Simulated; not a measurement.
Crystal: TiO.

```
Ti O
1.0
     3.00943    0.00000    0.00000
    -1.50472    2.60625    0.00000
     0.00000    0.00000    2.93706
Ti O
1 1
Direct
  0.00000 0.00000 0.00000
  0.66667 0.33333 0.50000
```

The cell comes from a database or a generator and needn't be the stable form of this composition.

Program: an electronic-structure code. Alike in all runs: potentials or basis built-in PAW; no spin polarisation; cell as given; k mesh 6 × 6 × 5; smearing fermi-dirac 0.05 eV; the mesh is coarse, so values aren't converged. Hardware: 2 threads of AMD EPYC 9R45 96-Core Processor (Zen 5), with other jobs on the host.

**Question.** Order these runs on this cell by their wall time, lowest first.
A. task band structure; level LDA; cutoff (eV) 420; points for each segment of the path 14
B. task band structure; level HSE06; cutoff (eV) 420; points for each segment of the path 4
C. task single point; level r2SCAN0; cutoff (eV) 500

**Answer.** A (0.78 s), C (14 s), B (49 s).

Caveats: all runs use coarse meshes.
